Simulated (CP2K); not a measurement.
# C9H16 (1-nonyne) at PM6

What is the vertical electron affinity of C9H16 (1-nonyne) at PM6? 

Program for the calculation: CP2K 2026.2.

3 further runs of the same task are left out: 2 that didn't finish, 1 set aside as unsound or not needed.

### 1 The structure to begin with

The species is C9H16 (25 atoms), meant as a singlet with charge 0. SMILES: `C#CCCCCCCC`. Geometry: relaxed at GFN2-xTB. This is one conformer, not always the lowest.

Some bond lengths: C1–C2 1.197 Å, C2–C3 1.448 Å, C3–C4 1.533 Å, C4–C5 1.529 Å, C5–C6 1.530 Å, C6–C7 1.527 Å, C7–C8 1.527 Å, C8–C9 1.524 Å, C1–H10 1.049 Å, C3–H11 1.093 Å, C3–H12 1.094 Å, C4–H13 1.093 Å, C4–H14 1.091 Å, C5–H15 1.093 Å, C5–H16 1.094 Å, C6–H17 1.093 Å. Some angles: C1–C2–C3 178.5°, C2–C3–C4 110.8°, C3–C4–C5 113.0°, C4–C5–C6 115.1°, C5–C6–C7 113.5°, C6–C7–C8 111.8°, C7–C8–C9 111.9°, C2–C1–H10 179.4°, C2–C3–H11 108.6°, C2–C3–H12 108.9°.

### 2 A single-point energy at PM6

gas.inp

```
&GLOBAL
 PROJECT_NAME gas
 RUN_TYPE ENERGY
 PRINT_LEVEL MEDIUM
&END

&FORCE_EVAL
 METHOD QUICKSTEP
 &DFT
  CHARGE 0
  MULTIPLICITY 1
  &QS
   METHOD PM6
   EPS_DEFAULT 1.0E-10
   &SE
    &COULOMB
     CUTOFF [angstrom] 50
     RC_RANGE [angstrom] 0
    &END
    &EXCHANGE
     CUTOFF [angstrom] 50
     RC_RANGE [angstrom] 0
    &END
   &END
  &END
  &POISSON
   PERIODIC NONE
   POISSON_SOLVER ANALYTIC
  &END
  # SCF settings
  &SCF
   SCF_GUESS ATOMIC
   EPS_SCF 1.0E-06
   MAX_SCF 100
   ADDED_MOS 8
   &DIAGONALIZATION
    ALGORITHM STANDARD
   &END
   &MIXING
    METHOD DIRECT_P_MIXING
    ALPHA 0.4
   &END
  &END
  &PRINT
   &MOMENTS
    PERIODIC F
    REFERENCE COM
    MAX_MOMENT 1
   &END
   &MO ON
    ENERGIES T
    OCCUPATION_NUMBERS T
    NDIGITS 6
    &EACH
     QS_SCF 0
    &END
    ADD_LAST NUMERIC
   &END
   &HIRSHFELD OFF
   &END
  &END
 &END
 &SUBSYS
  &CELL
   ABC [angstrom] 22.4 23.1 20.7
   PERIODIC NONE
  &END
  &COORD
   C      8.835990    14.658230     8.598475
   C      9.805000    14.444170     9.266955
   C     10.995990    14.172360    10.045185
   C     12.111400    13.612980     9.155315
   C     13.443860    13.465550     9.890235
   C     13.427210    12.497810    11.074995
   C     13.092030    11.060170    10.683595
   C     13.252750    10.100360    11.860185
   C     12.910310     8.666560    11.474145
   H      7.981420    14.849400     8.021455
   H     10.743030    13.458170    10.832915
   H     11.330920    15.100870    10.517985
   H     12.255660    14.291820     8.310775
   H     11.798690    12.650320     8.747745
   H     14.194690    13.125800     9.172155
   H     13.757410    14.449360    10.250535
   H     14.418580    12.511930    11.536115
   H     12.718030    12.843480    11.829745
   H     13.750470    10.745330     9.870115
   H     12.064170    11.002260    10.320535
   H     12.603100    10.420450    12.678545
   H     14.282950    10.141650    12.222055
   H     13.555520     8.324650    10.667595
   H     13.039640     7.999130    12.323215
   H     11.877900     8.597440    11.137805
  &END
 &END
&END
```

Run with:

```bash
$ OMP_NUM_THREADS=1 cp2k.psmp -i gas.inp -o gas.out
```

What it wrote:

```text
CP2K| version string:                                       CP2K version 2026.2
[...]
 GLOBAL| Method name                                                        CP2K
[...]
 GLOBAL| Run type                                                         ENERGY
[...]
                             - Atoms:                                         25
[...]
                             - Spherical basis functions:                     52
[...]
 Number of electrons:                                                         52
[...]
     1 P_Mix/Diag. 0.40E+00    0.0     0.92038819       -32.3138946185 -3.23E+01
[...]
    17 DIIS/Diag.  0.18E-06    0.0     0.00000025       -48.4832711591 -2.76E-12
  *** SCF run converged in    17 steps ***
  Core-core repulsion energy [eV]:                           5806.84231947913668
  Core Hamiltonian energy [eV]:                             -2087.25755886734441
  Two-electron integral energy [eV]:                       -10077.76332548567188
  Electronic energy [eV]:                                   -7126.13922161018036
  Total energy [eV]:                                        -1319.29690213104323
  Atomic reference energy [eV]:                              1319.60967075820326
  Heat of formation [kcal/mol]:                                 7.21261645839995
[...]
 SE_DIPOLE| Moment [Debye]         -0.95984573       0.29524730      -0.44303264
 SE_DIPOLE| Derivative [a.u.]       0.00000000       0.00000000       0.00000000
 ENERGY| Total FORCE_EVAL ( QS ) energy [hartree]            -48.483271159073098
[...]
```

Run time: 1.1 s. Hardware: 1 thread of Intel Xeon Platinum 8488C (Sapphire Rapids), shared host; peak memory 0.19 GiB.

### 3 The doublet anion

qs.inp

```
&GLOBAL
    PROJECT_NAME qs
    RUN_TYPE ENERGY
    PRINT_LEVEL MEDIUM
&END GLOBAL
&FORCE_EVAL
    METHOD QS
    &DFT
        CHARGE -1
        MULTIPLICITY 2
        UNRESTRICTED_KOHN_SHAM T
        &QS
            METHOD PM6
            EPS_DEFAULT 1.0E-10
            &SE
                &COULOMB
                    CUTOFF [angstrom] 50
                    RC_RANGE [angstrom] 0
                &END COULOMB
                &EXCHANGE
                    CUTOFF [angstrom] 50
                    RC_RANGE [angstrom] 0
                &END EXCHANGE
            &END SE
        &END QS
        &POISSON
            PERIODIC NONE
            POISSON_SOLVER ANALYTIC
        &END POISSON
        &SCF
            SCF_GUESS ATOMIC
            EPS_SCF 1.0E-06
            MAX_SCF 40
            &OT
                MINIMIZER CG
                PRECONDITIONER FULL_ALL
            &END OT
            &OUTER_SCF
                EPS_SCF 1.0E-06
                MAX_SCF 10
            &END OUTER_SCF
        &END SCF
        &PRINT
            &MOMENTS
                PERIODIC F
                REFERENCE COM
                MAX_MOMENT 1
            &END MOMENTS
            &MO_CUBES
                NLUMO 1
                NHOMO -1
                WRITE_CUBE F
            &END MO_CUBES
            &HIRSHFELD OFF
            &END HIRSHFELD
        &END PRINT
    &END DFT
    &SUBSYS
        &CELL
            ABC 22.4 23.1 20.7
            PERIODIC NONE
        &END CELL
        &COORD
            C      8.835990    14.658230     8.598475
            C      9.805000    14.444170     9.266955
            C     10.995990    14.172360    10.045185
            C     12.111400    13.612980     9.155315
            C     13.443860    13.465550     9.890235
            C     13.427210    12.497810    11.074995
            C     13.092030    11.060170    10.683595
            C     13.252750    10.100360    11.860185
            C     12.910310     8.666560    11.474145
            H      7.981420    14.849400     8.021455
            H     10.743030    13.458170    10.832915
            H     11.330920    15.100870    10.517985
            H     12.255660    14.291820     8.310775
            H     11.798690    12.650320     8.747745
            H     14.194690    13.125800     9.172155
            H     13.757410    14.449360    10.250535
            H     14.418580    12.511930    11.536115
            H     12.718030    12.843480    11.829745
            H     13.750470    10.745330     9.870115
            H     12.064170    11.002260    10.320535
            H     12.603100    10.420450    12.678545
            H     14.282950    10.141650    12.222055
            H     13.555520     8.324650    10.667595
            H     13.039640     7.999130    12.323215
            H     11.877900     8.597440    11.137805
        &END COORD
    &END SUBSYS
&END FORCE_EVAL
```

Run with:

```bash
$ OMP_NUM_THREADS=1 cp2k.psmp -i qs.inp > qs.out 2>&1
```

What it wrote:

```text
CP2K| version string:                                       CP2K version 2026.2
[...]
 GLOBAL| Method name                                                        CP2K
[...]
 GLOBAL| Run type                                                         ENERGY
[...]
                             - Atoms:                                         25
[...]
                             - Spherical basis functions:                     52
[...]
 Number of electrons:                                                         27
[...]
     1 OT CG       0.15E+00    0.0     0.13921219       -35.1322776673 -3.51E+01
[...]
    20 OT CG       0.12E+01    0.0     0.00000097       -48.4291984994 -7.00E-09
  *** SCF run converged in    20 steps ***
  Core-core repulsion energy [eV]:                           5806.84231947913668
  Core Hamiltonian energy [eV]:                             -2114.00536892152377
  Two-electron integral energy [eV]:                       -10021.32492157982597
  Electronic energy [eV]:                                   -7124.66782971143675
  Total energy [eV]:                                        -1317.82551023230008
  Atomic reference energy [eV]:                              1319.60967075820326
  Heat of formation [kcal/mol]:                                41.14372240718954
[...]
 SE_DIPOLE| Moment [Debye]        -11.63612581       9.35916016      -5.82302369
 SE_DIPOLE| Derivative [a.u.]       0.00000000       0.00000000       0.00000000
 *** WARNING in qs_scf_post_se.F:140 :: Printing of MO cube files not ***
 *** implemented for Semi-Empirical method.                           ***
 ENERGY| Total FORCE_EVAL ( QS ) energy [hartree]            -48.429198499391418
[...]
```

It took 2.6 s on 1 thread of Intel Xeon Platinum 8488C (Sapphire Rapids), shared host; peak memory 0.19 GiB.

### 4 Outcome

Level: PM6.

| quantity | value |
| --- | --- |
| singlet C9H16: total energy | -48.48327 Eh |
| singlet C9H16: dipole moment | 1.10 D |
| singlet C9H16: HOMO energy | -10.66 eV |
| singlet C9H16: LUMO energy | 1.88 eV |
| singlet C9H16: HOMO–LUMO gap | 12.53 eV |
| singlet C9H16: heat of formation | 7.2 kcal/mol |
| doublet anion: total energy | -48.42920 Eh |
| doublet anion: heat of formation | 41.1 kcal/mol |
| vertical electron affinity (to the doublet anion) | -1.471 eV |

The anion lies 1.47 eV (34 kcal/mol) above the neutral: the electron isn't bound at this level.
